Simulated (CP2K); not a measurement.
# C13H11N (SMILES Cn1c2ccccc2c2ccccc21): PM3

Aim: the energy difference between two shapes of C13H11N at PM3, from 2 runs. 

The results are computed with CP2K 2026.2.

## 1. The molecule

C13H11N: 25 atoms, total charge 0, spin state singlet. SMILES: `Cn1c2ccccc2c2ccccc21`. The coordinates come from a GFN2-xTB relaxation.

Some bond lengths: C1–N2 1.434 Å, N2–C3 1.374 Å, C3–C4 1.388 Å, C4–C5 1.382 Å, C5–C6 1.393 Å, C6–C7 1.380 Å, C3–C8 1.416 Å, C7–C8 1.389 Å, C8–C9 1.435 Å, C9–C10 1.389 Å, C10–C11 1.380 Å, C11–C12 1.393 Å, C12–C13 1.381 Å, N2–C14 1.374 Å, C9–C14 1.416 Å, C13–C14 1.388 Å. Some angles: C1–N2–C3 125.7°, C1–N2–C14 125.7°, C3–N2–C14 108.6°, N2–C3–C4 129.7°, N2–C3–C8 109.4°, C4–C3–C8 120.9°, C3–C4–C5 117.9°, C4–C5–C6 121.5°, C5–C6–C7 120.9°, C6–C7–C8 118.7°.

## 2. Energy and forces at PM3

job.inp

```
&GLOBAL
 PROJECT job
 RUN_TYPE ENERGY_FORCE
 PRINT_LEVEL MEDIUM
&END GLOBAL
&FORCE_EVAL
 METHOD QUICKSTEP
 &DFT
  &QS
   METHOD PM3
   EPS_DEFAULT 1.0E-10
   &SE
    &COULOMB
     CUTOFF [angstrom] 50
     RC_RANGE [angstrom] 0
    &END COULOMB
    &EXCHANGE
     CUTOFF [angstrom] 50
     RC_RANGE [angstrom] 0
    &END EXCHANGE
   &END SE
  &END QS
  # no periodic images
  &POISSON
   PERIODIC NONE
   POISSON_SOLVER ANALYTIC
  &END POISSON
  # SCF settings
  &SCF
   SCF_GUESS ATOMIC
   EPS_SCF 1.0E-07
   MAX_SCF 40
   &OT
    MINIMIZER DIIS
    PRECONDITIONER FULL_ALL
   &END OT
   &OUTER_SCF
    EPS_SCF 1.0E-07
    MAX_SCF 5
   &END OUTER_SCF
  &END SCF
  &PRINT
   &MOMENTS
    PERIODIC F
    REFERENCE COM
    MAX_MOMENT 1
   &END MOMENTS
   &MO_CUBES
    NLUMO 5
    NHOMO -1
    WRITE_CUBE F
   &END MO_CUBES
   &HIRSHFELD OFF
   &END HIRSHFELD
  &END PRINT
 &END DFT
 # atoms, cell and kinds
 &SUBSYS
  &CELL
   ABC 22.5 23.6 20.6
   PERIODIC NONE
  &END CELL
  &COORD
   C      9.412680    10.045300    11.862600
   N     10.195240    10.808490    10.933670
   C      9.911330    12.082470    10.503350
   C      8.865860    12.925120    10.855480
   C      8.819910    14.177170    10.273170
   C      9.785790    14.590100     9.358060
   C     10.825580    13.756260     8.998840
   C     10.894300    12.492590     9.570320
   C     11.802250    11.390860     9.429520
   C     12.945910    11.183330     8.669910
   C     13.594050     9.968480     8.767190
   C     13.114260     8.965840     9.607170
   C     11.978840     9.147690    10.372840
   C     11.323940    10.368580    10.284570
   H     10.057150     9.352060    12.402200
   H      8.630380     9.473950    11.351410
   H      8.943650    10.714150    12.583650
   H      8.104910    12.619000    11.557820
   H      8.015310    14.850080    10.531360
   H      9.713500    15.576100     8.923660
   H     11.571800    14.075850     8.286920
   H     13.316180    11.958930     8.016350
   H     14.484690     9.786690     8.184180
   H     13.640650     8.023900     9.658470
   H     11.616830     8.357260    11.013300
  &END COORD
 &END SUBSYS
 &PRINT
  &FORCES ON
  &END FORCES
 &END PRINT
&END FORCE_EVAL
```

The run is started by

```sh
$ OMP_NUM_THREADS=1 cp2k.psmp -i job.inp -o job.out
```

Output:

```text
CP2K| version string:                                       CP2K version 2026.2
[...]
 GLOBAL| Method name                                                        CP2K
[...]
 GLOBAL| Run type                                                   ENERGY_FORCE
[...]
                             - Atoms:                                         25
[...]
                             - Spherical basis functions:                     67
[...]
 Number of electrons:                                                         68
[...]
     1 OT DIIS     0.15E+00    0.0     0.24671863       -49.8751468771 -4.99E+01
[...]
    12 OT DIIS     0.15E+00    0.0     0.00000007       -68.7556186856 -1.52E-11
  *** SCF run converged in    12 steps ***
  Core-core repulsion energy [eV]:                           9738.58414398025161
  Core Hamiltonian energy [eV]:                             -2839.41586460608050
  Two-electron integral energy [eV]:                       -17540.20762344643663
  Electronic energy [eV]:                                  -11609.51967632929882
  Total energy [eV]:                                        -1870.93553234904743
  Atomic reference energy [eV]:                              1873.49867649400767
  Heat of formation [kcal/mol]:                                59.10751283798417
[...]
 SE_DIPOLE| Moment [Debye]          0.96876442       0.95268851      -1.19844753
 SE_DIPOLE| Derivative [a.u.]       0.00000000       0.00000000       0.00000000
 *** WARNING in qs_scf_post_se.F:140 :: Printing of MO cube files not ***
 *** implemented for Semi-Empirical method.                           ***
 ENERGY| Total FORCE_EVAL ( QS ) energy [hartree]            -68.755618685608709
 FORCES| Atomic forces [hartree/bohr]
 FORCES|   Atom     x               y               z               |f|
 FORCES|      1 -9.74804785E-03 -9.23961973E-03  9.66509118E-03   1.65471749E-02
 FORCES|      2 -1.72977684E-02 -1.71651428E-02  2.28279167E-02   3.33911470E-02
 FORCES|      3 -1.55846125E-02  3.82278392E-02 -7.74932652E-03   4.20035701E-02
 FORCES|      4 -5.80167781E-03  9.17884771E-03 -2.30673838E-04   1.08611197E-02
 FORCES|      5 -8.37417535E-04 -3.47429389E-03  2.27856976E-03   4.23838016E-03
 FORCES|      6  1.49633981E-03 -1.37849802E-03 -5.43778020E-04   2.10594020E-03
 FORCES|      7  9.40710186E-04 -1.40248813E-03  3.05129409E-05   1.68903512E-03
 FORCES|      8  2.84688895E-03  8.61638389E-03 -6.42626754E-03   1.11195217E-02
 FORCES|      9  8.01132278E-03  2.26315486E-03 -7.13631096E-03   1.09649486E-02
 FORCES|     10 -1.17665897E-03  1.12204515E-03  3.30439638E-04   1.65912688E-03
 FORCES|     11 -1.02498198E-03  1.80190950E-03 -7.14518776E-05   2.07426403E-03
 FORCES|     12 -3.14912368E-03 -5.61181845E-04  2.53445120E-03   4.08109641E-03
 FORCES|     13  7.62759764E-03 -7.19239254E-03 -2.26924490E-03   1.07266131E-02
[...]
```

Wall time 1.3 s (1 thread of Arm Neoverse N1, shared host); peak memory 0.14 GiB.

## 3. The distorted shape at the same level

mol.inp

```
&FORCE_EVAL
  METHOD Quickstep
  &DFT
    CHARGE 0
    MULTIPLICITY 1
    &QS
      METHOD PM3
      EPS_DEFAULT 1.0E-10
      &SE
        &COULOMB
          CUTOFF [angstrom] 50
          RC_RANGE [angstrom] 0
        &END COULOMB
        &EXCHANGE
          CUTOFF [angstrom] 50
          RC_RANGE [angstrom] 0
        &END EXCHANGE
      &END SE
    &END QS
    &POISSON
      PERIODIC NONE
      POISSON_SOLVER ANALYTIC
    &END POISSON
    &SCF
      SCF_GUESS ATOMIC
      EPS_SCF 1.0E-07
      MAX_SCF 40
      &OT ON
        MINIMIZER DIIS
        PRECONDITIONER FULL_ALL
      &END OT
      &OUTER_SCF
        EPS_SCF 1.0E-07
        MAX_SCF 5
      &END OUTER_SCF
    &END SCF
    &PRINT
      &MOMENTS
        PERIODIC F
        REFERENCE COM
        MAX_MOMENT 1
      &END MOMENTS
      &MO_CUBES
        NLUMO 5
        NHOMO -1
        WRITE_CUBE F
      &END MO_CUBES
      &HIRSHFELD OFF
      &END HIRSHFELD
    &END PRINT
  &END DFT
  &SUBSYS
    &CELL
      ABC [angstrom] 22.5 23.5 20.7
      PERIODIC NONE
    &END CELL
    &COORD
      C      9.403237     9.985748    11.926464
      N     10.173436    10.771831    10.990159
      C      9.899747    12.042142    10.546174
      C      8.838684    12.899624    10.885078
      C      8.809055    14.143624    10.330188
      C      9.786541    14.610424     9.405741
      C     10.828360    13.718279     9.031236
      C     10.888797    12.455853     9.598809
      C     11.809534    11.372015     9.476859
      C     12.950070    11.118870     8.729103
      C     13.571516     9.934512     8.804244
      C     13.133495     8.948020     9.659107
      C     11.971368     9.111034    10.421790
      C     11.352753    10.331490    10.321975
      H     10.065777     9.321179    12.480796
      H      8.642467     9.408379    11.412060
      H      8.982149    10.688195    12.678671
      H      8.121523    12.568102    11.603529
      H      8.020961    14.819847    10.610051
      H      9.744353    15.512221     8.966397
      H     11.569142    14.024376     8.331998
      H     13.296534    11.899743     8.021329
      H     14.479039     9.745481     8.247883
      H     13.633140     7.987779     9.702518
      H     11.588325     8.333048    11.056420
    &END COORD
  &END SUBSYS
  &PRINT
    &FORCES ON
    &END FORCES
  &END PRINT
&END FORCE_EVAL
&GLOBAL
  PROJECT_NAME mol
  RUN_TYPE ENERGY_FORCE
  PRINT_LEVEL MEDIUM
&END GLOBAL
```

The run is started by

```sh
$ OMP_NUM_THREADS=1 cp2k.psmp -i mol.inp > mol.out 2>&1
```

Output, shortened:

```text
CP2K| version string:                                       CP2K version 2026.2
[...]
 GLOBAL| Method name                                                        CP2K
[...]
 GLOBAL| Run type                                                   ENERGY_FORCE
[...]
                             - Atoms:                                         25
[...]
                             - Spherical basis functions:                     67
[...]
 Number of electrons:                                                         68
[...]
     1 OT DIIS     0.15E+00    0.0     0.24648506       -49.8857131902 -4.99E+01
[...]
    12 OT DIIS     0.15E+00    0.0     0.00000007       -68.7428976344 -1.36E-11
  *** SCF run converged in    12 steps ***
  Core-core repulsion energy [eV]:                           9717.38856883039261
  Core Hamiltonian energy [eV]:                             -2838.65746835118171
  Two-electron integral energy [eV]:                       -17498.64095084003566
  Electronic energy [eV]:                                  -11587.97794377119862
  Total energy [eV]:                                        -1870.58937494080624
  Atomic reference energy [eV]:                              1873.49867649400767
  Heat of formation [kcal/mol]:                                67.09009294055751
[...]
 SE_DIPOLE| Moment [Debye]          0.79902262       1.19489454      -1.19917488
 SE_DIPOLE| Derivative [a.u.]       0.00000000       0.00000000       0.00000000
 *** WARNING in qs_scf_post_se.F:140 :: Printing of MO cube files not ***
 *** implemented for Semi-Empirical method.                           ***
 ENERGY| Total FORCE_EVAL ( QS ) energy [hartree]            -68.742897634372724
[...]
```

It took 1.3 s on 1 thread of Arm Neoverse N1, shared host; peak memory 0.14 GiB.

## 4. Outcome

Level: PM3.

| quantity | value |
| --- | --- |
| first shape: total energy | -68.75562 Eh |
| first shape: dipole moment | 1.81 D |
| first shape: heat of formation at this unrelaxed shape | 59.1 kcal/mol |
| first shape: largest force on an atom | 2.164 eV/Å |
| distorted shape: total energy | -68.74290 Eh |
| distorted shape: dipole moment | 1.87 D |
| distorted shape: heat of formation at this unrelaxed shape | 67.1 kcal/mol |
| distorted shape: largest force on an atom | 5.725 eV/Å |
| energy change with the atoms displaced | 0.346 eV |

What this shows: With the atoms displaced the energy rises by 0.35 eV (8.0 kcal/mol). The first shape isn't relaxed at this level, so the change isn't measured from a minimum. The largest force (first shape) is 2.16 eV/Å: the shape isn't a stationary point for this species at this level.
